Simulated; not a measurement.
# AlH7OSiSn: atomisation energy, by script

A script is to give an atomisation energy; the system is AlH7OSiSn. SMILES: O[SiH2][AlH][SnH3].

Program: an electronic-structure code through its Python package. Level of theory: CAM-B3LYP/def2-SVP. These are calculated values, not measurements.

## Step 1: Starting point

Bond lengths: O1–Si2 1.658 Å, Si2–Al3 2.359 Å, Al3–Sn4 2.562 Å, O1–H5 1.016 Å, Si2–H6 1.475 Å, Si2–H7 1.500 Å, Al3–H8 1.632 Å, Sn4–H9 1.827 Å, Sn4–H10 1.706 Å, Sn4–H11 1.763 Å. Angles (14 of 16 angles, heavy atoms first): O1–Si2–Al3 108.1°, Si2–Al3–Sn4 120.7°, O1–Si2–H6 110.5°, O1–Si2–H7 109.2°, Al3–Si2–H6 110.3°, Al3–Si2–H7 109.9°, Si2–O1–H5 107.4°, Si2–Al3–H8 117.9°, Sn4–Al3–H8 121.3°, Al3–Sn4–H9 107.2°, Al3–Sn4–H10 112.0°, Al3–Sn4–H11 111.3°, H6–Si2–H7 108.8°, H9–Sn4–H10 108.7°.

alh7osisn.xyz, read by the script:

```xyz
11

O    -0.06700    2.31440   -0.31390
Si    0.93350    1.61040    0.80520
Al    0.68100   -0.72990    0.64510
Sn   -0.91870   -1.75940   -1.07030
H    -1.02150    2.07640   -0.06020
H     0.59220    2.07110    2.16430
H     2.35290    1.99270    0.50880
H     1.62270   -1.66540    1.59470
H    -2.60110   -1.17760   -0.65820
H    -0.54820   -1.27340   -2.66300
H    -0.96050   -3.51630   -0.93180
```

## Step 2: The script

tae.py

```python
'''Atomisation energy of AlH7OSiSn at the given geometry.'''

from collections import Counter

import dft as az

BASIS_SET = 'def2-SVP'
FUNCTIONAL = 'CAM-B3LYP'


def total_energy(molecule, charge=0, unpaired=0):
    calc = (
        molecule.calculation()
        .basis(gaussian=BASIS_SET)
        .functional(FUNCTIONAL)
    )
    if charge:
        calc = calc.charge(charge)
    if unpaired:
        calc = calc.spin('collinear', total=unpaired)
    return calc.run().report['free_energy_ev']

system = az.Crystal.molecule_from_extxyz('alh7osisn.xyz')

# unpaired electrons of the ground-state atoms
unpaired = {'O': 2, 'Si': 2, 'Al': 1, 'Sn': 2, 'H': 1}
counts = Counter(site.symbol for site in system.cartesian_sites)
atom_energy = {s: total_energy(az.Crystal.molecule().atom(s, (0, 0, 0)), 0, unpaired[s]) for s in counts}
whole = total_energy(system, 0, 0)
for s, e in atom_energy.items():
    print(f'{s:2s} x{counts[s]}  {e:14.5f} eV')
print(f'AlH7OSiSn: {whole:.5f} eV')
split = sum(counts[s] * e for s, e in atom_energy.items()) - whole
print(f'atomisation energy (no zero-point term): {split:.3f} eV, {split / sum(counts.values()):.3f} eV an atom')
```

## Step 3: The calls as engine input

The engine receives this input (first run):

```yaml
crystal:
  periodic: [false, false, false]
  atoms:
    - { symbol: O, position_ang: [0.0, 0.0, 0.0] }
basis:
  gaussian:
    orbitals: def2-SVP
hamiltonian:
  xc: cam_b3lyp
magnetization:
  spin_polarized: true
  initial_magnetization: 2.0
```

## Step 4: The run

On the command line:

```console
> python tae.py
```

The program printed:

```text
O  x1     -2040.23690 eV
Si x1     -7871.66477 eV
Al x1     -6592.82002 eV
Sn x1     -5829.51012 eV
H  x7       -13.54842 eV
AlH7OSiSn: -22459.29460 eV
atomisation energy (no zero-point term): 30.224 eV, 2.748 eV an atom
```

Wall time 7.2 s (1 thread of Arm Neoverse V2, shared host); peak memory 0.35 GiB.

## Step 5: Inputs of later runs

The engine's inputs for some of the other runs:

Run 2, against run 1:

```diff
@@ -4 +4 @@
-    - { symbol: O, position_ang: [0.0, 0.0, 0.0] }
+    - { symbol: Si, position_ang: [0.0, 0.0, 0.0] }
```

Run 4, against run 1:

```diff
@@ -4 +4 @@
-    - { symbol: O, position_ang: [0.0, 0.0, 0.0] }
+    - { symbol: Sn, position_ang: [0.0, 0.0, 0.0] }
```

Run 6, against run 1:

```diff
@@ -4 +4,11 @@
-    - { symbol: O, position_ang: [0.0, 0.0, 0.0] }
+    - { symbol: O, position_ang: [-0.067, 2.3144, -0.3139] }
+    - { symbol: Si, position_ang: [0.9335, 1.6104, 0.8052] }
+    - { symbol: Al, position_ang: [0.681, -0.7299, 0.6451] }
+    - { symbol: Sn, position_ang: [-0.9187, -1.7594, -1.0703] }
+    - { symbol: H, position_ang: [-1.0215, 2.0764, -0.0602] }
+    - { symbol: H, position_ang: [0.5922, 2.0711, 2.1643] }
+    - { symbol: H, position_ang: [2.3529, 1.9927, 0.5088] }
+    - { symbol: H, position_ang: [1.6227, -1.6654, 1.5947] }
+    - { symbol: H, position_ang: [-2.6011, -1.1776, -0.6582] }
+    - { symbol: H, position_ang: [-0.5482, -1.2734, -2.663] }
+    - { symbol: H, position_ang: [-0.9605, -3.5163, -0.9318] }
@@ -10,3 +19,0 @@
-magnetization:
-  spin_polarized: true
-  initial_magnetization: 2.0
```

Lines on the test bed's own set-up are left out of the output.

## Step 6: The runs side by side

One row for each of the 6 runs:

| run | system | unpaired or total moment | energy (eV) | <S²> | SCF cycles | CPU time (s) |
| --- | --- | --- | --- | --- | --- | --- |
| 1 | O | 2 | -2040.2369 | 2.00 | 11 | 0.15 |
| 2 | Si | 2 | -7871.6648 | 2.00 | 11 | 0.22 |
| 3 | Al | 1 | -6592.8200 | 0.75 | 11 | 0.24 |
| 4 | Sn | 2 | -5829.5101 | 2.00 | 14 | 0.44 |
| 5 | H | 1 | -13.5484 | 0.75 | 8 | 0.07 |
| 6 | AlH7OSiSn | not set | -22459.2946 | 0.00 | 17 | 5.7 |

Totals carry meaning only in balanced differences at one level of theory.

## Step 7: What came out

```
                         quantity      value
atomisation energy, no zero point  30.224 eV
                    runs compared          6
```

**Reading.** Zero-point motion and spin-orbit terms of the atoms are left out, and both would lower it. 30.224 eV from the electronic energies, without the zero-point term. What to keep in mind:
- The geometry is a force-field or estimated start, not a minimum of this method, and the basis set is short of its limit. All parts are taken at fixed geometry, without zero-point energy.
- def2 sets replace the cores of elements past krypton by effective core potentials.
- The spin-orbit lowering of heavy atoms is left out.
